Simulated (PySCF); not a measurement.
**doublet KCl+ at 6 levels**

Wanted: a comparison of 6 runs (UB3LYP/6-31G*, U-revPBE/def2-TZVPPD, UBLYP/def2-TZVPPD, UM06-2X/def2-TZVPPD, UPBE0/def2-TZVPPD, UTPSS/def2-TZVPPD) of doublet KCl+. The job is set up through a Python script.

The calculation is run with PySCF 2.14.0.

2 further runs of the same task are left out: 2 set aside as unsound or not needed.

## (1) The system as given

The species is KCl+ (2 atoms), meant as a doublet with charge +1. SMILES of the parent species: `[Cl][K]`. The shape is that of a PBE0-D4/def2-TZVP optimisation. That shape belongs to the parent species and isn't relaxed for this state.

Bond lengths: Cl1–K2 2.684 Å.

## (2) A single-point energy at UB3LYP/6-31G(d) (spherical functions) (run 1)

run.py

```python
from pyscf import gto, dft

system = gto.M(
    atom='Cl 1.142550 -0.405560 0.575750; K -1.142550 0.405560 -0.575750',
    spin=1,
    verbose=3,
    charge=1,
    max_memory=1860,
    basis='6-31g*',
)

calc0 = dft.UKS(system)
calc0.xc = 'b3lyp'
calc0.conv_tol = 1e-10
calc0.grids.level = 5
calc0.kernel()
if not calc0.converged:
    calc0 = calc0.newton().run(calc0.mo_coeff, calc0.mo_occ)

e_final = calc0.e_tot
print('Final energy', e_final)
```

Started as:

```bash
$ OMP_NUM_THREADS=1 python run.py
```

The program printed:

```text
WARN: HOMO -0.381454400762771 >= LUMO -0.381454400762767

converged SCF energy = -1059.84963247565  <S^2> = 0.7517951  2S+1 = 2.0017943
Final energy -1059.849632475651
```

It took 3.6 s on 1 thread of Arm Neoverse V2, shared host; peak memory 0.24 GiB.

## (3) The energy at U-revPBE/def2-TZVPPD (run 2)

mol.xyz

```xyz
2
ClK
Cl     1.142550    -0.405560     0.575750
K     -1.142550     0.405560    -0.575750
```

calc.py

```python
from pyscf import gto, dft

mol = gto.M(
    atom='mol.xyz',
    charge=1,
    verbose=4,
    spin=1,
    max_memory=1860,
    basis='def2-tzvppd',
)

mf = dft.UKS(mol)
mf.xc = 'revpbe'
mf.grids.level = 5
mf.conv_tol = 1e-10
mf.kernel()
if not mf.converged:
    mf = mf.newton().run(mf.mo_coeff, mf.mo_occ)

e_tot = mf.e_tot
print('E = %.10f Eh' % e_tot)
```

Started as:

```bash
$ OMP_NUM_THREADS=1 python calc.py
```

The program printed:

```text
PySCF version 2.14.0

[INPUT] num. atoms = 2
[INPUT] num. electrons = 35
[INPUT] charge = 1
[INPUT] spin (= nelec alpha-beta = 2S) = 1
[INPUT] symmetry False subgroup None
[INPUT] Mole.unit = angstrom
[INPUT] Symbol           X                Y                Z      unit          X                Y                Z       unit  Magmom
[INPUT]  1 Cl     1.142550000000  -0.405560000000   0.575750000000 AA    2.159106583622  -0.766397327079   1.088009816218 Bohr   0.0
[INPUT]  2 K     -1.142550000000   0.405560000000  -0.575750000000 AA   -2.159106583622   0.766397327079  -1.088009816218 Bohr   0.0

nuclear repulsion = 63.6751665838973
number of shells = 31
number of NR pGTOs = 140
number of NR cGTOs = 87
basis = def2-tzvppd
ecp = {}

[... 35 lines left out ...]
WARN: beta  nocc = 17  HOMO -0.348593661535421 >= LUMO -0.348593540057397
[... 1 line left out ...]
WARN: HOMO -0.348593540057399 >= LUMO -0.348593540057397
[... 38 lines left out ...]
converged SCF energy = -1059.7077161027  <S^2> = 0.75330787  2S+1 = 2.0033051
E = -1059.7077161027 Eh
```

Run time: 8.1 s. Hardware: 1 thread of Arm Neoverse V2, shared host; peak memory 0.41 GiB.

Runs 3 to 5 aren't shown in full; the table further down has their settings and results.

## (4) The energy at UTPSS/def2-TZVPPD (run 6)

input.py

```python
from pyscf import gto, dft

system = gto.M(
    atom='''
Cl     2.159107    -0.766397     1.088010
K     -2.159107     0.766397    -1.088010
''',
    verbose=4,
    unit='bohr',
    max_memory=1860,
    charge=1,
    basis='def2-tzvppd',
    spin=1,
)

mf = dft.UKS(system, xc='tpss')
mf.conv_tol = 1e-10
mf.grids.level = 5
mf.kernel()
if not mf.converged:
    mf = mf.newton().run(mf.mo_coeff, mf.mo_occ)

e_final = mf.e_tot
print('E = %.10f Eh' % e_final)
```

Started as:

```bash
$ OMP_NUM_THREADS=1 python input.py
```

The program printed:

```text
PySCF version 2.14.0

[INPUT] num. atoms = 2
[INPUT] num. electrons = 35
[INPUT] charge = 1
[INPUT] spin (= nelec alpha-beta = 2S) = 1
[INPUT] symmetry False subgroup None
[INPUT] Mole.unit = bohr
[INPUT] Symbol           X                Y                Z      unit          X                Y                Z       unit  Magmom
[INPUT]  1 Cl     1.142550220338  -0.405559826917   0.575750097253 AA    2.159107000000  -0.766397000000   1.088010000000 Bohr   0.0
[INPUT]  2 K     -1.142550220338   0.405559826917  -0.575750097253 AA   -2.159107000000   0.766397000000  -1.088010000000 Bohr   0.0

nuclear repulsion = 63.6751581871896
number of shells = 31
number of NR pGTOs = 140
number of NR cGTOs = 87
basis = def2-tzvppd
ecp = {}

[... 34 lines left out ...]
WARN: beta  nocc = 17  HOMO -0.354943993840333 >= LUMO -0.354943133801253
[... 1 line left out ...]
WARN: HOMO -0.354943133801254 >= LUMO -0.354943133801253
[... 38 lines left out ...]
converged SCF energy = -1059.93307714034  <S^2> = 0.7537954  2S+1 = 2.0037918
E = -1059.9330771403 Eh
```

It took 19 s on 1 thread of Arm Neoverse V2, shared host; peak memory 0.45 GiB.

## (5) All runs side by side

```tsv
run	level	energy (Eh)	HOMO energy (eV)	LUMO energy (eV)	⟨S²⟩	wall time
1	UB3LYP/6-31G* (spherical functions)	-1059.849632	-14.36	-11.90	0.752	3.6 s
2	U-revPBE/def2-TZVPPD	-1059.707716	-13.25	-12.77	0.753	8.1 s
3	UBLYP/def2-TZVPPD	-1059.890813	-13.16	-12.90	0.753	8.1 s
4	UM06-2X/def2-TZVPPD	-1059.871655	-16.12	-10.25	0.753	30 s
5	UPBE0/def2-TZVPPD	-1059.572800	-14.77	-11.43	0.754	8.1 s
6	UTPSS/def2-TZVPPD	-1059.933077	-13.42	-12.71	0.754	19 s
```

## (6) What came out

```
                                 quantity           value
                      run 6: total energy  -1059.93308 Eh
run 6: HOMO energy (highest over α and β)       -13.42 eV
 run 6: LUMO energy (lowest over α and β)       -12.71 eV
                              run 6: ⟨S²⟩           0.754
```

Totals of different functionals can't be ranked against each other. All runs together took 77 s, the longest 30 s.
